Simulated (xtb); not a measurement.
# CH11GeNSi2 (SMILES C[N]([SiH3])[GeH2][SiH3]) at GFN2-xTB, part 2 of 2

xtb 6.7.1. The steps go on from the part before.

**3. The doublet cation**

geom.xyz reads:

```xyz
16
start
C      0.44034     1.40334    -0.60310
N      0.64346    -0.01254    -0.37930
Si     2.07561    -0.73112    -1.01953
Ge    -0.30473    -0.71938     1.04498
Si    -2.56142    -0.11386     0.84538
H     -0.62355     1.64919    -0.51965
H      0.98357     2.02083     0.12209
H      0.77934     1.68196    -1.60129
H      3.30079    -0.36974    -0.28618
H      2.18025    -0.23966    -2.39742
H      1.85690    -2.17432    -0.95855
H      0.04336    -2.19037     1.00124
H      0.39102    -0.24459     2.32343
H     -3.00449    -0.17853    -0.54908
H     -3.39260    -1.02536     1.63386
H     -2.80787     1.24416     1.34312
```

Command:

```sh
$ xtb geom.xyz --grad --chrg 1 -u 1 --gfn 2 > run.log 2> xtb.err
```

What it wrote:

```text
* xtb version 6.7.1
   ID    Z sym.   atoms
    1    6 C      1
    2    7 N      2
    3   14 Si     3, 5
    4   32 Ge     4
    5    1 H      6-16

           -------------------------------------------------
          |                Calculation Setup                |
           -------------------------------------------------

          program call               : xtb geom.xyz --grad --chrg 1 -u 1 --gfn 2
          coordinate file            : geom.xyz
          omp threads                :                     1

           -------------------------------------------------
          |                 G F N 2 - x T B                 |
           -------------------------------------------------

      * Hamiltonian:
        H0-scaling (s, p, d)           1.850000    2.230000    2.230000
        zeta-weighting                 0.500000
      * Dispersion:
        s8                             2.700000
        a1                             0.520000
        a2                             5.000000
        s9                             5.000000
      * Repulsion:
        kExp                           1.500000    1.000000
        rExp                           1.000000
      * Coulomb:
        alpha                          2.000000
        third order                    shell-resolved
        anisotropic                    true
        a3                             3.000000
        a5                             4.000000
        cn-shift                       1.200000
        cn-exp                         4.000000
        max-rad                        5.000000

          ...................................................
          :                      SETUP                      :
          :.................................................:
          :  # basis functions                  49          :
          :  # atomic orbitals                  46          :
          :  # shells                           24          :
          :  # electrons                        31          :
          :  max. iterations                   250          :
          :  Hamiltonian                  GFN2-xTB          :
          :  restarted?                      false          :
          :  GBSA solvation                  false          :
          :  PC potential                    false          :
          :  electronic temp.          300.0000000     K    :
          :  accuracy                    1.0000000          :
          :  -> integral cutoff          0.2500000E+02      :
          :  -> integral neglect         0.1000000E-07      :
          :  -> SCF convergence          0.1000000E-05 Eh   :
          :  -> wf. convergence          0.1000000E-03 e    :
          :  Broyden damping             0.4000000          :
          :  net charge                          1          :
          :  unpaired electrons                  1          :
          ...................................................

 iter      E             dE          RMSdq      gap      omega  full diag
   1    -15.1843039 -0.151843E+02  0.111E+01    3.90       0.0  T
   2    -15.0156021  0.168702E+00  0.119E+01    3.68       1.0  T
   3    -15.7702008 -0.754599E+00  0.340E+00    4.37       1.0  T
   4    -15.7323090  0.378918E-01  0.296E+00    4.55       1.0  T
   5    -15.7551540 -0.228451E-01  0.141E+00    4.15       1.0  T
   6    -15.7714511 -0.162971E-01  0.135E+00    4.64       1.0  T
   7    -15.7763835 -0.493235E-02  0.967E-01    4.50       1.0  T
   8    -15.7787767 -0.239318E-02  0.409E-01    4.48       1.0  T
   9    -15.7786863  0.903842E-04  0.316E-01    4.50       1.0  T
  10    -15.7791087 -0.422408E-03  0.117E-01    4.48       1.0  T
  11    -15.7791229 -0.141890E-04  0.804E-02    4.46       1.0  T
  12    -15.7791694 -0.465493E-04  0.177E-02    4.47       1.4  T
  13    -15.7791709 -0.148490E-05  0.501E-03    4.47       5.0  T
  14    -15.7791709 -0.195730E-07  0.297E-03    4.47       8.4  T
  15    -15.7791709 -0.198592E-07  0.838E-04    4.47      29.8  T
  16    -15.7791710 -0.178136E-08  0.410E-04    4.47      60.9  T

   *** convergence criteria satisfied after 16 iterations ***

         #    Occupation            Energy/Eh            Energy/eV
      -------------------------------------------------------------
         1        2.0000           -0.9053903             -24.6369
       ...           ...                  ...                  ...
        10        2.0000           -0.5978743             -16.2690
        11        2.0000           -0.5952869             -16.1986
        12        2.0000           -0.5932756             -16.1438
        13        2.0000           -0.5868248             -15.9683
        14        2.0000           -0.5780214             -15.7288
        15        1.9993           -0.5633612             -15.3298
        16        1.0007           -0.5495968             -14.9553 (HOMO)
        17                         -0.3853621             -10.4862 (LUMO)
        18                         -0.3744257             -10.1886
        19                         -0.3564889              -9.7006
        20                         -0.3411820              -9.2840
        21                         -0.3334853              -9.0746
       ...                                ...                  ...
        46                          1.3824114              37.6173
      -------------------------------------------------------------
                  HL-Gap            0.1642347 Eh            4.4691 eV
             Fermi-level           -0.5119792 Eh          -13.9317 eV

 SCC (total)                   0 d,  0 h,  0 min,  0.021 sec
 SCC setup                      ...        0 min,  0.000 sec (  0.604%)
 Dispersion                     ...        0 min,  0.000 sec (  0.535%)
 classical contributions        ...        0 min,  0.000 sec (  0.176%)
 integral evaluation            ...        0 min,  0.003 sec ( 11.800%)
 iterations                     ...        0 min,  0.013 sec ( 59.015%)
 molecular gradient             ...        0 min,  0.006 sec ( 26.622%)
 printout                       ...        0 min,  0.000 sec (  1.116%)

         :::::::::::::::::::::::::::::::::::::::::::::::::::::
         ::                     SUMMARY                     ::
         :::::::::::::::::::::::::::::::::::::::::::::::::::::
         :: total energy             -15.627373410902 Eh    ::
         :: gradient norm              0.056917651551 Eh/a0 ::
         :: HOMO-LUMO gap              4.469054017865 eV    ::
         ::.................................................::
         :: SCC energy               -15.779136148751 Eh    ::
         :: -> isotropic ES            0.102307585848 Eh    ::
         :: -> anisotropic ES         -0.002533734285 Eh    ::
         :: -> anisotropic XC          0.004217629995 Eh    ::
         :: -> dispersion             -0.010589201437 Eh    ::
         :: repulsion energy           0.151762737849 Eh    ::
         :: add. restraining           0.000000000000 Eh    ::
         :: total charge               1.000000000142 e     ::
         :::::::::::::::::::::::::::::::::::::::::::::::::::::

           -------------------------------------------------
          |                Property Printout                |
           -------------------------------------------------

    * Orbital Energies and Occupations

         #    Occupation            Energy/Eh            Energy/eV
      -------------------------------------------------------------
         1        2.0000           -0.9053903             -24.6369
       ...           ...                  ...                  ...
         4        2.0000           -0.7875873             -21.4313
         5        2.0000           -0.7203534             -19.6018
         6        2.0000           -0.6737463             -18.3336
         7        2.0000           -0.6678724             -18.1737
         8        2.0000           -0.6497377             -17.6803
         9        2.0000           -0.6053345             -16.4720
        10        2.0000           -0.5978743             -16.2690
        11        2.0000           -0.5952869             -16.1986
        12        2.0000           -0.5932756             -16.1438
        13        2.0000           -0.5868248             -15.9683
        14        2.0000           -0.5780214             -15.7288
        15        1.9993           -0.5633612             -15.3298
        16        1.0007           -0.5495968             -14.9553 (HOMO)
        17                         -0.3853621             -10.4862 (LUMO)
        18                         -0.3744257             -10.1886
        19                         -0.3564889              -9.7006
        20                         -0.3411820              -9.2840
        21                         -0.3334853              -9.0746
        22                         -0.3277207              -8.9177
        23                         -0.3081532              -8.3853
        24                         -0.3036287              -8.2622
        25                         -0.2352690              -6.4020
        26                         -0.2259954              -6.1496
        27                         -0.2164445              -5.8898
       ...                                ...                  ...
        46                          1.3824114              37.6173
      -------------------------------------------------------------
                  HL-Gap            0.1642347 Eh            4.4691 eV
             Fermi-level           -0.5119792 Eh          -13.9317 eV

     #   Z          covCN         q      C6AA      α(0)
     1   6 C        3.807    -0.044    21.352     6.578
     2   7 N        2.558    -0.256    26.681     7.671
     3  14 Si       3.752     0.515    96.609    18.812
     4  32 Ge       3.814     0.136   168.889    23.323
     5  14 Si       3.687     0.486    97.587    18.924
     6   1 H        0.924     0.075     2.033     2.230
     7   1 H        0.924     0.092     1.860     2.133
     8   1 H        0.924     0.079     1.987     2.204
     9   1 H        0.916     0.003     3.007     2.712
    10   1 H        0.917    -0.044     3.943     3.106
    11   1 H        0.919    -0.038     3.810     3.053
    12   1 H        0.935     0.011     2.880     2.653
    13   1 H        0.930     0.043     2.410     2.427
    14   1 H        0.918    -0.019     3.418     2.892
    15   1 H        0.918    -0.020     3.430     2.897
    16   1 H        0.917    -0.019     3.405     2.886

 Mol. C6AA /au·bohr⁶  :       3693.317498
 Mol. C8AA /au·bohr⁸  :     162566.803242
 Mol. α(0) /au        :        104.500862

Wiberg/Mayer (AO) data.
largest (>0.10) Wiberg bond orders for each atom

 ---------------------------------------------------------------------------
     #   Z sym  total        # sym  WBO       # sym  WBO       # sym  WBO
 ---------------------------------------------------------------------------
     1   6 C    3.970 --     2 N    1.066     8 H    0.973     6 H    0.951
                             7 H    0.927
     2   7 N    3.417 --     1 C    1.066     4 Ge   1.028     3 Si   0.922
                             5 Si   0.102
     3  14 Si   3.562 --     2 N    0.922    10 H    0.890    11 H    0.875
                             9 H    0.814
     4  32 Ge   3.515 --     2 N    1.028    12 H    0.835    13 H    0.782
                             5 Si   0.583
     5  14 Si   3.427 --    15 H    0.874    14 H    0.865    16 H    0.861
                             4 Ge   0.583     2 N    0.102
     6   1 H    0.994 --     1 C    0.951
     7   1 H    0.989 --     1 C    0.927
     8   1 H    0.993 --     1 C    0.973
     9   1 H    0.970 --     3 Si   0.814
    10   1 H    0.992 --     3 Si   0.890
    11   1 H    0.998 --     3 Si   0.875
    12   1 H    1.000 --     4 Ge   0.835
    13   1 H    0.990 --     4 Ge   0.782
    14   1 H    0.997 --     5 Si   0.865
    15   1 H    0.994 --     5 Si   0.874
    16   1 H    0.995 --     5 Si   0.861
 ---------------------------------------------------------------------------

Topologies differ in total number of bonds
Writing topology from bond orders to xtbtopo.mol

molecular dipole:
                 x           y           z       tot (Debye)
 q only:       -0.487      -0.163       0.380
   full:       -0.312      -0.001       0.564       1.639
molecular quadrupole (traceless):
                xx          xy          yy          xz          yz          zz
 q only:       13.010      -1.458      -6.977      -9.069      -0.726      -6.033
  q+dip:        9.619       1.021      -5.551      -6.327      -1.234      -4.067
   full:       10.676       0.304      -5.900      -7.643      -1.136      -4.776

           -------------------------------------------------
          | TOTAL ENERGY              -15.627373410902 Eh   |
          | GRADIENT NORM               0.056917651551 Eh/α |
          | HOMO-LUMO GAP               4.469054017865 eV   |
           -------------------------------------------------

------------------------------------------------------------------------
------------------------------------------------------------------------
 total:
 * wall-time:     0 d,  0 h,  0 min,  0.038 sec
 *  cpu-time:     0 d,  0 h,  0 min,  0.035 sec
 * ratio c/w:     0.920 speedup
 SCF:
 * wall-time:     0 d,  0 h,  0 min,  0.021 sec
 *  cpu-time:     0 d,  0 h,  0 min,  0.018 sec
 * ratio c/w:     0.860 speedup
```

Standard error:

```text
normal termination of xtb
```

It took 0.085 s on 1 thread of AMD EPYC 7R13 (Zen 3), shared host.

**4. Results**

The summary covers parts 1 to 2.

Level: GFN2-xTB.

| quantity | value |
| --- | --- |
| singlet CH11GeNSi2: total energy | -16.08362 Eh |
| singlet CH11GeNSi2: dipole moment | 1.31 D |
| singlet CH11GeNSi2: HOMO energy | -9.59 eV |
| singlet CH11GeNSi2: LUMO energy | -5.76 eV |
| singlet CH11GeNSi2: HOMO–LUMO gap | 3.84 eV |
| singlet CH11GeNSi2: dispersion energy | -33.64 kJ/mol |
| singlet CH11GeNSi2: largest force on an atom | 0.010 eV/Å |
| singlet CH11GeNSi2: mean polarisability (D4 model) | 112.3 bohr³ |
| doublet cation: total energy | -15.62737 Eh |
| doublet cation: HOMO energy (partly filled) | -14.96 eV |
| doublet cation: LUMO energy | -10.49 eV |
| doublet cation: dispersion energy | -27.80 kJ/mol |
| doublet cation: largest force on an atom | 1.654 eV/Å |
| doublet cation: mean polarisability (D4 model) | 104.5 bohr³ |
| vertical ionisation energy (to the doublet cation) | 12.415 eV |

The vertical ionisation energy comes to 12.42 eV (1198 kJ/mol). No empirical shift is applied, and without it xTB methods put this difference several eV too high. Mulliken charges (doublet cation) run from -0.26 on N2 to +0.51 on Si3.
